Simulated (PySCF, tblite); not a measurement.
# C6H5BClF: geometry, infrared bands and NMR shifts

Aim: predict the infrared bands and NMR shifts of C6H5BClF (`FC1=CC=C(Cl)C=CB1`).

Programs: tblite 0.8.0 and PySCF 2.14.0, with density-fitted response routines of our own. Each step states its level of theory. These are calculated values for one molecule in the gas phase, unless marked as measured. Atoms count from 0, in the outputs and in this text.

## (1) Starting geometry

14 atoms, charge 0, multiplicity 1; geometry from: force field or distance geometry start.

Bonds of the start (Å): F0–C1 1.37, C1–C2 1.34, C2–C3 1.48, C3–C4 1.34, C4–Cl5 1.76, C4–C6 1.49, C6–C7 1.34, C7–B8 1.55, B8–C1 1.55, C2–H9 1.07, C3–H10 1.09, C6–H11 1.09, C7–H12 1.08, B8–H13 1.18.

## (2) Geometry optimisation with GFN2-xTB

What the job is given:

```
{"job": {"kind": "relax", "xc": "GFN2-xTB", "basis": "xTB"}, "charge": 0, "multiplicity": 1}
F      2.990600     0.524600    -0.353700
C      1.670200     0.259000    -0.122600
C      1.277500    -1.015100    -0.206000
C     -0.055300    -1.557100     0.139500
C     -1.252100    -0.956200     0.181500
Cl    -2.649700    -1.962000     0.541800
C     -1.556100     0.458800    -0.156500
C     -0.733300     1.508600    -0.059300
B      0.779500     1.455400     0.285200
H      2.018600    -1.746900    -0.460800
H     -0.048800    -2.631100     0.347900
H     -2.597200     0.672400    -0.377100
H     -1.162300     2.491000    -0.216500
H      1.317800     2.498200     0.434500
```

Launch:

```bash
$ OMP_NUM_THREADS=1 python probes_run.py task.json out
```

This one command runs all jobs of the session in turn.

Output:

```text
step      E/eV     max force
  0    -703.28848    2.189
  1    -703.46124    0.987
  2    -703.51666    0.656
  3    -703.58020    0.402
  4    -703.59267    0.294
  5    -703.59816    0.207
  6    -703.60413    0.274
  7    -703.61446    0.254
  8    -703.62132    0.242
  9    -703.62485    0.173
 10    -703.62751    0.164
 11    -703.63081    0.201
 12    -703.63499    0.185
 13    -703.63932    0.176
 14    -703.64306    0.156
 15    -703.64642    0.149
 16    -703.64983    0.184
 17    -703.65298    0.158
 18    -703.65566    0.120
 19    -703.65833    0.136
 20    -703.66154    0.173
 21    -703.66554    0.187
 22    -703.66979    0.154
 23    -703.67349    0.135
 24    -703.67660    0.153
 25    -703.67972    0.153
 26    -703.68336    0.136
 27    -703.68737    0.181
 28    -703.69143    0.190
 29    -703.69535    0.178
 30    -703.69858    0.148
 31    -703.70083    0.102
 32    -703.70239    0.118
 33    -703.70354    0.117
 34    -703.70449    0.090
 35    -703.70539    0.097
 36    -703.70615    0.063
 37    -703.70651    0.040
 38    -703.70665    0.036
 39    -703.70676    0.025
 40    -703.70690    0.030
 41    -703.70700    0.029
 42    -703.70706    0.017
 43    -703.70708    0.015
 44    -703.70711    0.014
 45    -703.70713    0.015
 46    -703.70715    0.010
 47    -703.70717    0.007
```

Hardware: 1 thread of Arm Neoverse N1, shared host.

Step by step: (not every step is listed)

| step | energy from step 0 (eV) | largest force (eV/Å) |
| --- | --- | --- |
| 0 | 0.0000 | 2.1892 |
| 1 | -0.1728 | 0.9871 |
| 2 | -0.2282 | 0.6561 |
| 3 | -0.2917 | 0.4015 |
| 4 | -0.3042 | 0.2936 |
| 5 | -0.3097 | 0.2074 |
| 6 | -0.3157 | 0.2737 |
| 7 | -0.3260 | 0.2544 |
| 8 | -0.3328 | 0.2425 |
| 11 | -0.3423 | 0.2006 |
| 14 | -0.3546 | 0.1563 |
| 17 | -0.3645 | 0.1584 |
| 20 | -0.3731 | 0.1730 |
| 23 | -0.3850 | 0.1353 |
| 26 | -0.3949 | 0.1364 |
| 29 | -0.4069 | 0.1784 |
| 32 | -0.4139 | 0.1175 |
| 35 | -0.4169 | 0.0973 |
| 38 | -0.4182 | 0.0358 |
| 41 | -0.4185 | 0.0291 |
| 42 | -0.4186 | 0.0166 |
| 43 | -0.4186 | 0.0145 |
| 44 | -0.4186 | 0.0142 |
| 45 | -0.4186 | 0.0154 |
| 46 | -0.4187 | 0.0105 |
| 47 | -0.4187 | 0.0073 |

Close pairs (by a distance rule), those that changed most:

| bond | before (Å) | after (Å) | change (Å) |
| --- | --- | --- | --- |
| C2–C3 | 1.480 | 1.402 | -0.077 |
| C4–C6 | 1.486 | 1.412 | -0.074 |
| C1–C2 | 1.336 | 1.368 | +0.032 |
| C7–B8 | 1.552 | 1.521 | -0.032 |
| C3–C4 | 1.340 | 1.370 | +0.031 |
| C6–C7 | 1.337 | 1.364 | +0.027 |
| C1–B8 | 1.546 | 1.523 | -0.023 |
| C4–Cl5 | 1.759 | 1.743 | -0.016 |

The final coordinates are the input of the step that follows.

## (3) Vibrational analysis with GFN2-xTB

What the job is given:

```
{"job": {"kind": "ir", "xc": "GFN2-xTB", "basis": "xTB"}, "charge": 0, "multiplicity": 1}
F      2.987799     0.433971    -0.133704
C      1.637283     0.277545    -0.074964
C      1.259227    -1.036700    -0.034372
C     -0.035205    -1.571906     0.031470
C     -1.244147    -0.927708     0.071313
Cl    -2.636727    -1.973078     0.148423
C     -1.560932     0.448635     0.057510
C     -0.711163     1.513741    -0.003081
B      0.807493     1.554619    -0.068555
H      2.060950    -1.767660    -0.054526
H     -0.080918    -2.653562     0.053329
H     -2.626964     0.647797     0.101687
H     -1.222786     2.471024    -0.002041
H      1.365412     2.582810    -0.114655
```

Output:

```text
mode    cm-1     km/mol
  1      86.5      3.12
  2     102.3      0.13
  3     251.2      3.01
  4     285.2      0.21
  5     287.7      2.22
  6     348.4      2.85
  7     349.2      1.12
  8     394.4      2.11
  9     428.5      0.18
 10     547.3      4.71
 11     550.1      1.07
 12     666.2     21.05
 13     717.8     10.24
 14     815.3     15.52
 15     825.9     74.71
 16     847.8      7.87
 17     863.8      7.94
 18     931.4     13.08
 19     936.0      7.08
 20     967.3      1.05
 21    1016.5     17.63
 22    1079.9    268.82
 23    1186.4     77.18
 24    1231.4      6.53
 25    1270.8      0.64
 26    1339.4     29.56
 27    1370.4     43.61
 28    1428.6      4.97
 29    1455.9     30.10
 30    1570.1     20.90
 31    1574.0      7.45
 32    2650.4    146.72
 33    3022.6     23.59
 34    3037.4     25.71
 35    3041.1     14.95
 36    3064.7      9.41
```

Hardware: 1 thread of Arm Neoverse N1, shared host.

Which atoms move in the most intense modes:

| cm⁻¹ | km/mol | atoms |
| --- | --- | --- |
| 826 | 74.7 | H11 22 %, H12 20 %, H13 15 %, B8 10 % |
| 1080 | 268.8 | C1 40 %, F0 19 %, B8 12 %, H13 10 % |
| 1186 | 77.2 | C1 28 %, H10 15 %, C3 10 % |
| 1339 | 29.6 | H10 33 %, H11 24 %, H9 10 % |
| 1370 | 43.6 | H9 25 %, C1 21 %, H11 16 %, H12 12 % |
| 1456 | 30.1 | C3 25 %, C2 25 %, C6 17 %, C7 14 % |
| 2650 | 146.7 | H13 92 % |
| 3037 | 25.7 | H12 54 %, H11 38 % |

## (4) Shielding tensors: PBE0/pcSseg-1

Same as in step 3 but for these lines:

```diff
@@ -1,2 +1,2 @@
-{"job": {"kind": "ir", "xc": "GFN2-xTB", "basis": "xTB"}, "charge": 0, "multiplicity": 1}
+{"job": {"kind": "nmr", "xc": "PBE0", "basis": "pcSseg-1"}, "charge": 0, "multiplicity": 1}
 F      2.987799     0.433971    -0.133704
```

Level: GIAO PBE0/pcSseg-1 NMR shielding, non-relativistic, gas phase.

Output:

```text
coarse grid: 13416 points
cycle   1  E = -815.7690574463  dE =  1.440e+00  |g| = 5.220e-01  |ddm| = 3.812e+00
cycle   2  E = -815.6972294722  dE =  7.183e-02  |g| = 7.858e-01  |ddm| = 1.179e+00
cycle   3  E = -815.8276700655  dE = -1.304e-01  |g| = 1.238e-01  |ddm| = 8.266e-01
cycle   4  E = -815.8309515672  dE = -3.282e-03  |g| = 5.509e-02  |ddm| = 1.762e-01
cycle   5  E = -815.8317002575  dE = -7.487e-04  |g| = 2.014e-02  |ddm| = 7.349e-02
cycle   6  E = -815.8318120999  dE = -1.118e-04  |g| = 3.621e-03  |ddm| = 2.240e-02
cycle   7  E = -815.8318146822  dE = -2.582e-06  |g| = 1.898e-03  |ddm| = 5.592e-03
final grid: 128672 points
cycle   8  E = -815.8885616448  dE = -3.635e-05  |g| = 8.359e-03  |ddm| = 4.000e-02
cycle   9  E = -815.8885430709  dE =  1.857e-05  |g| = 1.219e-02  |ddm| = 1.943e-02
cycle  10  E = -815.8885785327  dE = -3.546e-05  |g| = 1.776e-03  |ddm| = 1.217e-02
cycle  11  E = -815.8885792213  dE = -6.887e-07  |g| = 5.059e-04  |ddm| = 2.147e-03
cycle  12  E = -815.8885792897  dE = -6.832e-08  |g| = 1.430e-04  |ddm| = 6.164e-04
cycle  13  E = -815.8885792939  dE = -4.220e-09  |g| = 4.188e-05  |ddm| = 1.523e-04
cycle  14  E = -815.8885792943  dE = -3.831e-10  |g| = 1.248e-05  |ddm| = 5.330e-05
converged SCF energy = -815.8885792943

GIAO shielding tensors (ppm)
atom      isotropic    diamagn.    paramagn.     s11        s22        s33       span
  0 F      229.689     476.678    -246.989    133.312    215.576    340.180    206.868
  1 C      -17.093     254.011    -271.104   -142.082     15.695     75.107    217.189
  2 C       47.839     253.638    -205.799    -55.223     47.180    151.559    206.781
  3 C       47.304     252.918    -205.614    -56.807     48.342    150.378    207.185
  4 C       33.712     254.504    -220.793    -65.377     52.173    114.338    179.715
  5 Cl     629.151    1145.627    -516.476    413.258    500.323    973.870    560.612
  6 C       28.470     251.152    -222.681    -78.201     27.523    136.089    214.291
  7 C       25.689     257.528    -231.839   -125.694     17.262    185.501    311.195
  8 B       59.659     193.172    -133.514     19.513     31.076    128.388    108.875
  9 H       23.769      29.262      -5.493     19.864     22.984     28.459      8.594
 10 H       23.808      29.848      -6.040     18.276     22.686     30.461     12.184
 11 H       23.177      29.619      -6.442     17.801     21.563     30.166     12.365
 12 H       22.958      29.469      -6.510     19.822     21.082     27.971      8.150
 13 H       25.320      29.378      -4.058     23.364     23.933     28.663      5.300
```

It took 65 s on 1 thread of Arm Neoverse N1, shared host; peak memory 0.82 GiB.

Shifts follow as δ = σ(reference) − σ, with reference shieldings (ppm) from runs at the same level and on the same kind of geometry: 1H TMS 31.72, 13C TMS 186.9, 19F CFCl3 170.9, 11B BF3·OEt2 100.1, 35Cl HCl 950. The references are single molecules in the gas phase, so shifts against H2O, NH3, PH3, H3PO4 or CFCl3 are not on the usual liquid scales and can be off by tens of ppm.

| atoms | environment | σ (ppm) | δ (ppm) | δ scaled to CDCl3 |
| --- | --- | --- | --- | --- |
| C1 | fully substituted alkene carbon | -17.1 | 204.0 | 197.2 |
| C7 | alkene CH | 25.7 | 161.2 | 155.5 |
| C6 | alkene CH | 28.5 | 158.5 | 152.7 |
| C4 | fully substituted alkene carbon | 33.7 | 153.2 | 147.6 |
| C3 | alkene CH | 47.3 | 139.6 | 134.4 |
| C2 | alkene CH | 47.8 | 139.1 | 133.8 |
| H12 | hydrogen on an alkene CH | 22.96 | 8.76 | 8.36 |
| H11 | hydrogen on an alkene CH | 23.18 | 8.54 | 8.16 |
| H9 | hydrogen on an alkene CH | 23.77 | 7.95 | 7.60 |
| H10 | hydrogen on an alkene CH | 23.81 | 7.91 | 7.56 |
| H13 | hydrogen on a boron bonded to 2 C, in a 7-membered ring | 25.32 | 6.40 | – |
| F0 | vinylic fluorine | 229.7 | -58.7 | – |
| Cl5 | chlorine bonded to C | 629 | 321 | – |
| B8 | boron bonded to 2 C, H, in a 7-membered ring | 59.7 | 40.4 | – |

The scaled column applies a straight-line fit of computed shieldings to shifts measured in CDCl3, with any fitted terms for Cl, Br or S neighbours, and one for carbons that bear F (root-mean-square error 0.16 ppm for H, 1.9 ppm for C).

Charges from the same density, by scheme (e):

| atoms | Mulliken | IAO | Hirshfeld | ESP fit |
| --- | --- | --- | --- | --- |
| F0 | -0.29 | -0.27 | -0.08 | -0.21 |
| C1 | 0.13 | 0.21 | 0.05 | 0.22 |
| C2 | -0.10 | -0.14 | -0.04 | -0.24 |
| C3 | 0.04 | -0.14 | -0.03 | 0.03 |
| C4 | -0.28 | 0.01 | 0.04 | -0.15 |
| Cl5 | -0.07 | -0.03 | -0.02 | -0.06 |
| C6 | 0.04 | -0.10 | -0.03 | 0.12 |
| C7 | -0.29 | -0.23 | -0.09 | -0.34 |
| B8 | 0.35 | -0.02 | 0.06 | 0.17 |

Mayer bond orders: F0–C1 0.85, C1–C2 1.51, C2–C3 1.35, C3–C4 1.46, C4–Cl5 1.11, C4–C6 1.24, C6–C7 1.63, C7–B8 1.10, B8–C1 1.09.

Ring of atoms C1, C2, C3, C4, C6, C7, B8: NICS(0) -5.2, NICS(1) -7.6, NICS(1)zz -19.0 ppm (means of both faces).

Orbitals, density, ELF and potential are computed afterwards from the orbital file.

Frontier orbitals at PBE0/pcSseg-1, with the share of their density that lies nearest to each atom:

| orbital | energy (eV) | lies on |
| --- | --- | --- |
| HOMO | -7.21 | C1, C4 about 17 % each; Cl5 15 %; B8 12 % |
| LUMO | -2.38 | C1, C3, C7 about 19 % each; C4 14 %; C6 7 % |

ELF in a plane through or near 14 of the atoms.

Values, 10 rows by 14 columns:
```
0.00 0.00 0.00 0.00 0.00 0.00 0.00 0.00 0.00 0.00 0.00 0.00 0.00 0.00
0.00 0.00 0.00 0.00 0.00 0.00 0.03 0.14 0.00 0.00 0.00 0.00 0.00 0.00
0.00 0.00 0.00 0.15 0.55 0.01 0.91 1.00 0.52 0.01 0.01 0.00 0.00 0.00
0.00 0.00 0.04 1.00 1.00 0.63 0.69 0.23 0.39 0.99 0.99 0.01 0.00 0.00
0.00 0.00 0.00 0.02 0.48 0.32 0.70 0.48 0.22 0.58 0.04 0.54 0.25 0.00
0.00 0.00 0.24 0.85 0.50 0.30 0.20 0.04 0.38 0.21 0.55 0.75 0.54 0.02
0.00 0.00 0.14 0.84 0.53 0.63 0.67 0.79 0.31 0.12 0.83 0.87 0.31 0.01
0.00 0.00 0.00 0.02 0.04 1.00 0.93 0.11 1.00 0.84 0.07 0.35 0.03 0.00
0.00 0.00 0.00 0.00 0.01 0.67 0.20 0.00 0.50 0.10 0.00 0.00 0.00 0.00
0.00 0.00 0.00 0.00 0.00 0.00 0.00 0.00 0.00 0.00 0.00 0.00 0.00 0.00
```
The map spans 11.6 Å across and 10.7 Å up, centred on the molecule. Atoms in the plane (x, y in Å): F0 (-2.9, -0.8), C1 (-1.6, -0.4), C2 (-0.7, -1.5), C3 (0.7, -1.4), C4 (1.5, -0.3), Cl5 (3.2, -0.7), C6 (1.2, 1.1), C7 (0.0, 1.7), B8 (-1.4, 1.1), H9 (-1.1, -2.5), H10 (1.2, -2.4), H11 (2.1, 1.7), H12 (0.1, 2.8), H13 (-2.3, 1.8).

On the surface of density 0.002 e/bohr³ the electrostatic potential runs from -0.90 V near F0 to 1.29 V near H10.

## (5) What came out

```
                                   quantity                                         value
  strongest single infrared mode (GFN2-xTB)                         1080 cm⁻¹, 269 km/mol
               zero-point energy (GFN2-xTB)                                 58.0 kcal/mol
     13C shifts against TMS (PBE0/pcSseg-1)  204.0, 161.2, 158.5, 153.2, 139.6, 139.1 ppm
      1H shifts against TMS (PBE0/pcSseg-1)              8.76, 8.54, 7.95, 7.91, 6.40 ppm
   19F shifts against CFCl3 (PBE0/pcSseg-1)                                     -58.7 ppm
    35Cl shifts against HCl (PBE0/pcSseg-1)                                       321 ppm
11B shifts against BF3·OEt2 (PBE0/pcSseg-1)                                      40.4 ppm
      surface potential, least and greatest                            -0.90 V and 1.29 V
```

What this shows: The optimisation took 47 steps and gained 0.419 eV; among the close pairs (by a distance rule), C2–C3 changed most, from 1.480 to 1.402 Å. All 36 modes are real, so the xTB geometry is a minimum. The strongest single mode, at 1080 cm⁻¹, is carried by C1, F0, B8, H13. GFN2-xTB is a fitted tight-binding method: band positions and strengths are rough. Its intensities can rank the bands wrongly. At PBE0/pcSseg-1: The largest span, 561 ppm, is at Cl5, where the paramagnetic term is -516 ppm. NICS(1)zz of -19 ppm above the planar ring from C1 marks a diatropic (aromatic) ring current. By nearest atom (PBE0/pcSseg-1), the HOMO sits on C1, C4 about 17 % each; Cl5 15 % and the LUMO on C1, C3, C7 about 19 % each; C4 14 %.
